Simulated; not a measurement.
# Mg3SiN: from a guess to a relaxed structure, part 2 of 2

Where does this trial cell of Mg3SiN go when cell and atoms are let free?

DFT PBE, scalar-relativistic, plane waves, PAW.

## (5) Full relaxation

The end of the coarse run is made exact in the group found at a tolerance of 0.06 Å and reduced to its primitive cell.

Contents of input.yaml:

```yaml
crystal:
  lattice:
    - [4.8749268721, 0.0, 0.0]
    - [0.0, 4.8749268721, 0.0]
    - [0.0, 0.0, 4.8749268721]
  atoms:
    - { symbol: Mg, position: [0.0, 0.5, 0.5] }
    - { symbol: Mg, position: [0.5, 0.0, 0.5] }
    - { symbol: Mg, position: [0.5, 0.5, 0.0] }
    - { symbol: Si, position: [0.5, 0.5, 0.5] }
    - { symbol: "N", position: [0.0, 0.0, 0.0], spin: 1.38 }
basis:
  ecutwfc: 420
kpoints:
  mp_grid: { grid: [8, 8, 8] }
hamiltonian:
  xc: pbe
scf:
  occupations: { method: gaussian, width: 0.1 }
output:
  forces: true
  stress: true
  eigenvalues: true
  populations: true
  write_density: true
  write_potential: true
  elf: true
  volumetric_format: npy
magnetization:
  spin_polarized: true
relax:
  adjacent_minimum: "off"
  f_tol: 0.01
  max_steps: 80
  cell: { stress_tol: 0.05 }
```

Started as:

```sh
dft run input.yaml --threads 1 --pin off --max-ram 2560MiB --backend cpu --events-out ev --progress --plain --runs-dir out
```

The log of the run:

```text
Warning: RAYON_NUM_THREADS=1 ignored (pool sized by the plan → 1); use --threads N
Engine: dft, x86_64-unknown-linux-gnu
Pseudopotentials: kind: paw
Pseudopotential: Mg, paw, valence charge 10, recommended cutoff 420 eV (normal), Mg.paw
Pseudopotential: Si, paw, valence charge 4, recommended cutoff 420 eV (normal), Si.paw
Pseudopotential: N, paw, valence charge 5, recommended cutoff 420 eV (normal), N.paw
Functional definition: PBE
  parameter kappa = 0.804
  parameter beta = 0.06672455060314922
  exchange = pbe_x(kappa = kappa, mu = beta*pi^2/3)
  correlation = pbe_c(beta = beta)
Crystal: 5 atoms, lattice volume = 115.852 Å³
Basis set: ecut = 420 eV, 2301 PW (Γ), exchange–correlation on 72×72×72 points (8 copies of the dense FFT grid, shifted against one another)
Bands: 26, of which v1, the nominal top of the filled ones, is band 20 counted from 1 (19 counted from 0)
Symmetry: 48 space group operations
Space group: Pm-3m (ITA 221), of the structure as read, at distance tolerance 4.9e-5 Å
Magnetic group: BNS 221.92 (UNI 1594), of the structure as read, at distance tolerance 4.9e-5 Å
k-points: 35 of 512
Non-local potential: Mg, projectors of the file, l = 0: 3, l = 1: 2, l = 2: 1
Non-local potential: Si, projectors of the file, l = 0: 2, l = 1: 2, l = 2: 2
Non-local potential: N, projectors of the file, l = 0: 2, l = 1: 2, l = 2: 1
PAW form: soft (Blöchl's): semilocal exchange-correlation on the pseudo side does not see the compensation charge
PAW one-centre angular grid: Mg, 110 points (default); XC on 64 Gauss nodes
PAW one-centre angular grid: Si, 110 points (default); XC on 64 Gauss nodes
PAW one-centre angular grid: N, 110 points (default); XC on 64 Gauss nodes
Starting moments: Σ|m| = 1.38 μB on 1 of 5 sites
Initial wavefunctions: pseudopotential atomic-orbital guess
Functional: x = pbe(κ = 0.804, μ = 0.2195149727645171), c = pbe(β = 0.06672455060314922)
SCF iter   1: F=—  HF=-6789.849130 eV  |F-HF|=—  |Δ(HF+E_count)|=         —  Δρ=5.41e-2 (↑5.41e-2 ↓4.26e-2)  dr2=2.44e1  dr2_m=4.66e-2  M=1.212 μB ∫|m|=1.454 μB  β_m=0.30  ethr=3.10e-3  ⟨swp⟩=6.5  Hψ=9248  notcnv=0
preconditioner: auto → Kerker (q_TF=auto, 2.276 Å⁻¹)  [metal: Δε(μ)=0.015 eV  Ē_g=7.155 eV  σ=0.100 eV  W_gap=0.09  n_scr=26 (ndim 8)  ℏωp=13.4 eV  f_vac=0.000  D(μ)=2.70/eV (n_scr^D=18)]
spin=Collinear: Kerker preconditioning applied to the charge; magnetization (m = ρ↑ − ρ↓) channel mixes plain (no charge-response kernel on spin).
SCF iter   2: F=—  HF=-6787.214200 eV  |F-HF|=—  |Δ(HF+E_count)|=    2.63e0  Δρ=1.62e-2 (↑1.62e-2 ↓1.53e-2)  dr2=3.25e0  dr2_m=6.32e-3  M=1.005 μB ∫|m|=1.600 μB  β_m=0.30  ethr=3.10e-3  ⟨swp⟩=3.0  Hψ=3572  notcnv=0  defer=92
SCF iter   3: F=—  HF=-6786.815933 eV  |F-HF|=—  |Δ(HF+E_count)|=   3.98e-1  Δρ=1.23e-2 (↑1.23e-2 ↓1.10e-2)  dr2=1.77e0  dr2_m=3.45e-3  M=1.004 μB ∫|m|=1.586 μB  β_m=0.30  ethr=3.10e-3  ⟨swp⟩=2.1  Hψ=2610  notcnv=0  defer=94
SCF iter   4: F=—  HF=-6786.367378 eV  |F-HF|=—  |Δ(HF+E_count)|=   4.49e-1  Δρ=4.27e-3 (↑4.27e-3 ↓4.03e-3)  dr2=7.88e-2  dr2_m=1.29e-3  M=1.002 μB ∫|m|=1.545 μB  β_m=0.30  ethr=3.10e-3  ⟨swp⟩=3.0  Hψ=2918  notcnv=0  defer=90
SCF iter   5: F=—  HF=-6786.359788 eV  |F-HF|=—  |Δ(HF+E_count)|=   7.59e-3  Δρ=2.87e-3 (↑2.87e-3 ↓2.67e-3)  dr2=3.93e-2  dr2_m=7.71e-4  M=1.000 μB ∫|m|=1.552 μB  β_m=0.30  ethr=2.02e-4  ⟨swp⟩=1.5  Hψ=2388  notcnv=0  defer=88
SCF iter   6: F=—  HF=-6786.362548 eV  |F-HF|=—  |Δ(HF+E_count)|=   2.76e-3  Δρ=1.18e-3 (↑1.18e-3 ↓1.16e-3)  dr2=4.43e-3  dr2_m=5.41e-4  M=1.000 μB ∫|m|=1.551 μB  β_m=0.30  ethr=1.01e-4  ⟨swp⟩=2.0  Hψ=2276  notcnv=0  defer=89
SCF iter   7: F=—  HF=-6786.363545 eV  |F-HF|=—  |Δ(HF+E_count)|=   9.96e-4  Δρ=7.34e-4 (↑7.21e-4 ↓7.34e-4)  dr2=1.33e-3  dr2_m=3.05e-4  M=1.000 μB ∫|m|=1.568 μB  β_m=1.00  ethr=1.14e-5  ⟨swp⟩=2.0  Hψ=2085  notcnv=0  defer=88
SCF iter   8: F=—  HF=-6786.365739 eV  |F-HF|=—  |Δ(HF+E_count)|=   2.19e-3  Δρ=4.32e-4 (↑3.16e-4 ↓4.32e-4)  dr2=1.74e-4  dr2_m=1.22e-4  M=1.000 μB ∫|m|=1.605 μB  β_m=1.00  ethr=3.40e-6  ⟨swp⟩=2.7  Hψ=2984  notcnv=0  defer=88
SCF iter   9: F=—  HF=-6786.366105 eV  |F-HF|=—  |Δ(HF+E_count)|=   3.66e-4  Δρ=2.52e-4 (↑2.22e-4 ↓2.52e-4)  dr2=6.14e-5  dr2_m=4.29e-5  M=1.000 μB ∫|m|=1.622 μB  β_m=1.00  ethr=4.47e-7  ⟨swp⟩=2.0  Hψ=2262  notcnv=0  defer=89
SCF iter  10: F=—  HF=-6786.366015 eV  |F-HF|=—  |Δ(HF+E_count)|=   9.03e-5  Δρ=1.67e-4 (↑1.67e-4 ↓6.97e-5)  dr2=2.09e-5  dr2_m=1.18e-5  M=1.000 μB ∫|m|=1.630 μB  β_m=1.00  ethr=1.57e-7  ⟨swp⟩=2.0  Hψ=3124  notcnv=0  defer=92
SCF iter  11: F=—  HF=-6786.366063 eV  |F-HF|=—  |Δ(HF+E_count)|=   4.78e-5  Δρ=1.01e-4 (↑4.68e-5 ↓1.01e-4)  dr2=1.43e-5  dr2_m=5.14e-6  M=1.000 μB ∫|m|=1.635 μB  β_m=0.30  ethr=5.35e-8  ⟨swp⟩=2.0  Hψ=2232  notcnv=0  defer=92
Mixer restart at iter 11: flushing history
spin-set hold released at iteration 11 (site moments contracting): the magnetisation degrees of freedom join the quasi-Newton model from the next iteration; the mixer history was flushed
SCF iter  12: F=—  HF=-6786.366029 eV  |F-HF|=—  |Δ(HF+E_count)|=   3.34e-5  Δρ=6.69e-5 (↑6.68e-5 ↓6.69e-5)  dr2=3.34e-6  dr2_m=4.33e-6  M=1.000 μB ∫|m|=1.635 μB  β_m=0.65  ethr=3.67e-8  ⟨swp⟩=2.0  Hψ=1868  notcnv=0  defer=92
SCF iter  13: F=—  HF=-6786.366073 eV  |F-HF|=—  |Δ(HF+E_count)|=   4.40e-5  Δρ=9.28e-5 (↑1.78e-5 ↓9.28e-5)  dr2=2.73e-5  dr2_m=1.61e-6  M=1.000 μB ∫|m|=1.639 μB  β_m=0.56  ethr=8.56e-9  ⟨swp⟩=2.7  Hψ=2765  notcnv=0  defer=92
SCF iter  14: F=—  HF=-6786.366071 eV  |F-HF|=—  |Δ(HF+E_count)|=   1.83e-6  Δρ=3.16e-5 (↑2.91e-5 ↓3.16e-5)  dr2=1.08e-6  dr2_m=9.11e-7  M=1.000 μB ∫|m|=1.639 μB  β_m=0.78  ethr=8.56e-9  ⟨swp⟩=2.0  Hψ=2275  notcnv=0  defer=92
SCF iter  15: F=—  HF=-6786.366073 eV  |F-HF|=—  |Δ(HF+E_count)|=   1.22e-6  Δρ=5.27e-6 (↑2.61e-6 ↓5.27e-6)  dr2=1.24e-7  dr2_m=7.80e-9  M=1.000 μB ∫|m|=1.641 μB  β_m=0.79  ethr=2.77e-9  ⟨swp⟩=2.0  Hψ=2283  notcnv=0  defer=92
iter 16 did not close the SCF: its close was put off until two iterations running show no level that it waits for move by more than its bar (scf_convergence_deferred on its scf_iter line)
SCF iter  16: F=-6786.366073 eV  HF=-6786.366073 eV  |F-HF|=1.17e-10  |Δ(HF+E_count)|=  6.17e-10  Δρ=1.53e-6 (↑1.53e-6 ↓1.43e-6)  dr2=9.55e-9  dr2_m=1.22e-9  M=1.000 μB ∫|m|=1.641 μB  β_m=0.89  ethr=2.56e-10  ⟨swp⟩=14.3  Hψ=11413  notcnv=0
iter 17 did not close the SCF: its close was put off until two iterations running show no level that it waits for move by more than its bar (scf_convergence_deferred on its scf_iter line)
SCF iter  17: F=-6786.366073 eV  HF=-6786.366073 eV  |F-HF|=5.35e-10  |Δ(HF+E_count)|=   4.07e-9  Δρ=6.93e-7 (↑6.93e-7 ↓5.31e-7)  dr2=1.64e-9  dr2_m=2.21e-10  M=1.000 μB ∫|m|=1.641 μB  β_m=0.94  ethr=2.45e-11  ⟨swp⟩=4.6  Hψ=8963  notcnv=0
SCF iter  18: F=-6786.366073 eV  HF=-6786.366073 eV  |F-HF|=2.00e-11  |Δ(HF+E_count)|=  3.69e-10  Δρ=1.30e-7 (↑1.30e-7 ↓9.27e-8)  dr2=7.97e-11  dr2_m=4.33e-12  M=1.000 μB ∫|m|=1.641 μB  ethr=4.22e-12  ⟨swp⟩=4.2  Hψ=8256  notcnv=0
SCF 1 converged in 18 iterations: F = -6786.366073 eV  dr2 = 7.97e-11
relax step   1: F+E_penalty+E_count = -6786.36607254 eV  Δ(F+E_penalty+E_count) = +0.000e0 eV  max|allowed force component| = 4.377e-29 eV/Å  Δτ_max = 0.0000 Å  P = +0.311 GPa  Ω = 115.852 Å³  (18 SCF iters, dr2 threshold 1.00e-7 eV, accepted)
[... 14 lines left out ...]
relax step   2: F+E_penalty+E_count = -6786.36654866 eV  Δ(F+E_penalty+E_count) = -4.761e-4 eV  max|allowed force component| = 2.352e-29 eV/Å  Δτ_max = 0.0000 Å  P = +0.096 GPa  Ω = 116.469 Å³  energy of the carried Pulay correction = -3.055e-4 eV  (6 SCF iters, dr2 threshold 2.42e-7 eV, accepted)
[... 11 lines left out ...]
relax step   3: F+E_penalty+E_count = -6786.36649628 eV  Δ(F+E_penalty+E_count) = +5.238e-5 eV  max|allowed force component| = 1.204e-29 eV/Å  Δτ_max = 0.0000 Å  P = +0.001 GPa  Ω = 116.746 Å³  energy of the carried Pulay correction = -4.418e-4 eV  (6 SCF iters, dr2 threshold 2.29e-8 eV, accepted)
[... 11 lines left out ...]
relax step   4: F+E_penalty+E_count = -6786.36695715 eV  Δ(F+E_penalty+E_count) = -4.609e-4 eV  max|allowed force component| = 7.947e-30 eV/Å  Δτ_max = 0.0000 Å  P = +0.008 GPa  Ω = 116.746 Å³  stress off target by 7.52e-3 GPa  SCF on the basis re-selected at this cell (its energy is not comparable with the rows above)  (5 SCF iters)
basis re-selected at this cell: Δ(F+E_penalty+E_count) = -4.609e-4 eV, ΔP = +0.006 GPa vs the last step (what re-selecting the basis moved, of the pressure what is left beyond the Pulay correction that the steps carried, after the strain that the cell walked since its last selection, with what the two solves' SCF thresholds leave and, on support functions, any second-order correction that the steps lacked; it is no measure of the basis error at this ecutwfc). This SCF's stress stands 7.52e-3 GPa from its target on what of the cell is left free (relax.cell.stress_tol is 5.00e-2 GPa) and its largest allowed force component is 7.95e-30 eV/Å (relax.f_tol is 1.00e-2 eV/Å): within both
SCF converged after 5 iterations
Magnetization: 1.0000 μB (20.0000 up, 19.0000 down)
Absolute magnetization: 1.6558 μB (∫|ρ↑−ρ↓|, with the PAW one-centre terms)
Spin contamination: 0.1527 ħ² per cell (⟨S²⟩ above its minimum at these occupations)
Per-site moments (μB) at R_I (Å): [(-0.013968622219474877, 1.0080314981440246), (-0.013968622219474678, 1.0080314981440246), (-0.013968622219475087, 1.0080314981440246), (0.019444564311289443, 1.0080314981440246), (1.2735184594264646, 1.4255718159745487)]
Free energy (F): -6786.366957 eV
Harris-Foulkes:  -6786.366957 eV  (|F-HF|=2.55e-11)
Internal energy: -6786.352076 eV  (E = F + TS)
E sigma→0 (E₀):  -6786.359517 eV
Entropy (-TS):   -0.014881 eV (-2.976 meV/atom)
Fermi energy:    4.104150 eV
--- Per-component energies (eV) ---
  E_band       = -1143.694198
  E_kinetic    = 384.524470
  E_local      = -5523.593334  (includes V_loc(G=0)·N_el)
  E_nonlocal   = 361.551890
  E_hartree    = 1983.988703
  E_xc         = -197.356235
  E_vxc        = -228.597166  (∫ρ·V_xc dr)
  E_paw        = -1516.695972  (= ΣΔE_a)
  E_vpaw       = -105.557568  (= ΣTr[D̂ρ^β])
  E_aug_tail   = 0.000078  (compensation charges beyond the density's cutoff)
  E_ewald      = -2278.771676
  E_smearing   = -0.014881  (= −TS)
  E_closure    = 0.000000  (closes the sum)
  Σ components = -6786.366957   (vs F -6786.366957, Δ=0.00e0)
--- Forces (eV/Å), atoms counted from 1 ---
  atom   1  Mg     0.00000000    -0.00000000     0.00000000
  atom   2  Mg     0.00000000    -0.00000000     0.00000000
  atom   3  Mg     0.00000000    -0.00000000     0.00000000
  atom   4  Si     0.00000000     0.00000000    -0.00000000
  atom   5  N     -0.00000000     0.00000000     0.00000000
  max |Σ_I F_I| component: 2.34e-29 eV/Å
--- Stress (GPa, compression-positive) ---
        0.007521      -0.000000      -0.000000
       -0.000000       0.007521       0.000000
       -0.000000       0.000000       0.007521
  P = ⅓ Tr σ = 0.0075 GPa (0.075 kbar)
--- Band table (eV; the first three rows and the last of 70) ---
  k-point 0 ↑: bands = ["-72.4485", "-72.4476", "-72.4476", "-39.2204", "-39.2204", "-39.2204", "-39.2189", "-39.2189", "-39.2189", "-39.1692", "-39.1692", "-39.1692", "-8.4287", "-4.7924", "1.4218", "1.4218", "1.4218", "3.1868", "3.1868", "3.1868", "4.3376", "4.8697", "4.8697", "8.9139", "8.9139", "8.9139"]
[... 3 lines left out ...]
--- Relaxed structure (3 steps of the walk, 3 accepted, 1 SCFs on fresh bases) ---
  F+E_penalty+E_count = -6786.36695715 eV   max|allowed force component| = 7.947e-30 eV/Å   (the final SCF, on the basis selected at the relaxed cell)
  cell:  # Å, volume = 116.7456 Å³
    - [4.887425445546786, -1.3441386070202583e-34, 1.2839532962581572e-34]
    - [-1.3441386070202583e-34, 4.887425445546786, 0.0]
    - [1.2839532962581572e-34, 0.0, 4.887425445546786]
  atoms:
    - { symbol: Mg, position: [-3.292237324399244e-37, 0.5, 0.5] }
    - { symbol: Mg, position: [0.5, 1.3889126205517766e-37, 0.5] }
    - { symbol: Mg, position: [0.5, 0.5, 1.0288241640107741e-38] }
    - { symbol: Si, position: [0.5, 0.5, 0.5] }
    - { symbol: N, position: [2.1399542610159783e-36, -5.2984444442136636e-37, -4.1152966572395125e-38] }
--- Löwdin populations: 5 sites ---
  site symbol       q [e]    m [muB]
     0     Mg      8.6449    -0.0433
     1     Mg      8.6449    -0.0433
     2     Mg      8.6449    -0.0433
     3     Si      6.3006     0.0555
     4      N      6.0531     1.3446
  spilling = 0.018246 (of n_electrons = 39.000000)
```

Wall time 57 s (1 thread of Intel Xeon Platinum 8488C (Sapphire Rapids), shared host); peak memory 0.54 GiB.

Relaxation path:

```csv
step,E - E(step 1) (eV/cell),largest force component (eV/Å),pressure (GPa),volume (Å³)
1,0.0000,0.0000,0.31,115.85
2,-0.0005,0.0000,0.10,116.47
3,-0.0004,0.0000,0.00,116.75
4,-0.0009,0.0000,0.01,116.75
```

Step 1 is the start. Step 4 repeats the geometry before it on a plane-wave basis chosen anew for that cell, so its energy need not be comparable with the rows above.

|  | before | after | change |
| --- | --- | --- | --- |
| a (Å) | 4.875 | 4.887 | +0.3 % |
| b (Å) | 4.875 | 4.887 | +0.3 % |
| c (Å) | 4.875 | 4.887 | +0.3 % |
| volume (Å³/atom) | 23.17 | 23.35 | +0.8 % |
| shortest distance (Å) | 2.437 | 2.444 | +0.3 % |
| space group (0.01 Å) | Pm-3m | Pm-3m | same |

Forces and stress were held to the start's 48 operations: a distortion of lower symmetry was not tested.

By site:

| atom | moment in the atom's sphere (μB) | Löwdin electrons |
| --- | --- | --- |
| Mg1 | -0.01 | 8.64 |
| Mg2 | -0.01 | 8.64 |
| Mg3 | -0.01 | 8.64 |
| Si4 | 0.02 | 6.30 |
| N5 | 1.27 | 6.05 |

The Löwdin counts miss 0.71 of the 39 electrons, which the atomic orbitals do not span, so they are no charges.

Density in a lattice plane of the grid's cell (edges 4.89 and 4.89 Å, at 0.500 of the third edge), which holds Mg and Si.

Values in e/Å³, 12 rows by 12 columns:
```
 0.03  0.03  0.04  0.05  0.15  2.40  7.88  2.40  0.15  0.05  0.04  0.03
 0.03  0.04  0.05  0.07  0.12  0.22  0.31  0.22  0.12  0.07  0.05  0.04
 0.05  0.05  0.07  0.12  0.19  0.28  0.32  0.28  0.19  0.12  0.07  0.05
 0.29  0.15  0.12  0.19  0.30  0.41  0.44  0.41  0.30  0.19  0.12  0.15
 9.08  2.40  0.22  0.28  0.41  0.36  0.25  0.36  0.41  0.28  0.22  2.40
27.41  7.88  0.31  0.32  0.44  0.25  0.08  0.25  0.44  0.32  0.31  7.88
 9.08  2.40  0.22  0.28  0.41  0.36  0.25  0.36  0.41  0.28  0.22  2.40
 0.29  0.15  0.12  0.19  0.30  0.41  0.44  0.41  0.30  0.19  0.12  0.15
 0.05  0.05  0.07  0.12  0.19  0.28  0.32  0.28  0.19  0.12  0.07  0.05
 0.03  0.04  0.05  0.07  0.12  0.22  0.31  0.22  0.12  0.07  0.05  0.04
 0.03  0.03  0.04  0.05  0.15  2.40  7.88  2.40  0.15  0.05  0.04  0.03
 0.02  0.03  0.03  0.05  0.29  9.08 27.41  9.08  0.29  0.05  0.03  0.03
```
Columns run along the first of these edges and rows up along the second, over one cell in 12 and 12 even steps from the bottom left corner. Atoms in the plane (fractional): Mg at (1.00, 0.50), Mg at (0.50, 0.00), Si at (0.50, 0.50).

ELF in the same plane.

Values, 12 rows by 12 columns:
```
0.12 0.13 0.17 0.13 0.06 0.35 0.41 0.35 0.06 0.13 0.17 0.13
0.13 0.17 0.28 0.40 0.26 0.11 0.12 0.11 0.26 0.40 0.28 0.17
0.07 0.13 0.40 0.64 0.75 0.76 0.73 0.76 0.75 0.64 0.40 0.13
0.12 0.06 0.26 0.75 0.82 0.79 0.75 0.79 0.82 0.75 0.26 0.06
0.40 0.35 0.11 0.76 0.79 0.49 0.33 0.49 0.79 0.76 0.11 0.35
0.22 0.41 0.12 0.73 0.75 0.33 0.39 0.33 0.75 0.73 0.12 0.41
0.40 0.35 0.11 0.76 0.79 0.49 0.33 0.49 0.79 0.76 0.11 0.35
0.12 0.06 0.26 0.75 0.82 0.79 0.75 0.79 0.82 0.75 0.26 0.06
0.07 0.13 0.40 0.64 0.75 0.76 0.73 0.76 0.75 0.64 0.40 0.13
0.13 0.17 0.28 0.40 0.26 0.11 0.12 0.11 0.26 0.40 0.28 0.17
0.12 0.13 0.17 0.13 0.06 0.35 0.41 0.35 0.06 0.13 0.17 0.13
0.10 0.12 0.13 0.07 0.12 0.40 0.22 0.40 0.12 0.07 0.13 0.12
```
Columns run along the first of these edges and rows up along the second, over one cell in 12 and 12 even steps from the bottom left corner. Atoms in the plane (fractional): Mg at (1.00, 0.50), Mg at (0.50, 0.00), Si at (0.50, 0.50).

Both are smooth fields of the valence electrons: close to the nuclei they are not physical.

Spin density (up less down) in a lattice plane of the grid's cell (edges 4.89 and 4.89 Å, at 0.500 of the third edge), which holds Mg and Si.

Ten even steps from ' ' (-0.01 e/Å³) to '@' (0.01 e/Å³):
```
              ..::--==--::--==--::..            
              ..::--==++==++==--::..            
            ..::--==****##****==--::..          
        ....::--==**##%%%%%%##**==--::....      
      ....::--==++##%%@@@@@@%%##++==--::....    
......::::--==++**##%%@@@@@@%%##**++==--::::....
::::::--==++**####%%%%%%%%%%%%%%####**++==--::::
======++**####%%%%####******####%%%%####**++====
==--==**##%%@@@@@@##**++++++**##@@@@@@%%##**==--
::::--**##%%@@@@@@##**********##@@@@@@%%##**--::
==--==**##%%@@@@@@##**++++++**##@@@@@@%%##**==--
======++**####%%%%####******####%%%%####**++====
::::::--==++**####%%%%%%%%%%%%%%####**++==--::::
......::::--==++**##%%@@@@@@%%##**++==--::::....
      ....::--==++##%%@@@@@@%%##++==--::....    
        ....::--==**##%%%%%%##**==--::....      
            ..::--==****##****==--::..          
              ..::--==++==++==--::..            
              ..::--==--::--==--::..            
                ::--==--::--==--::              
```
Columns run along the first of these edges and rows up along the second, over one cell in 24 and 20 even steps from the bottom left corner. Atoms in the plane (fractional): Mg at (1.00, 0.50), Mg at (0.50, 0.00), Si at (0.50, 0.50).

Outside the cores ELF peaks at 0.84 in the shell around N, 0.6 Å from N; 0.84 in the shell around Si, 1.1 Å from Si.

## (6) Outcome

What follows sums up all 2 parts. Changes of volume or cell count from the first structure of part 1.

| quantity | value |
| --- | --- |
| symmetry at the end (tolerance 0.05 Å) | space group Pm-3m (No. 221) |
| conventional cell | a = 4.887 Å, b = 4.887 Å, c = 4.887 Å, α = 90.00°, β = 90.00°, γ = 90.00° |
| volume | 23.35 Å³/atom |
| energy over the elements (uncorrected; H, N, O, F and Cl as molecules) | +0.97 eV/atom |
| gap on the mesh | none (metal) |
| total moment | 1.00 μB/cell |

The space group Pm-3m (No. 221) is kept, and the volume per atom grows by 55.3 % from the first guess. With a positive formation energy it can't be a ground state. No finished test with a distortion of lower symmetry is shown, so the end may be a saddle point. Other magnetic orders were not searched.
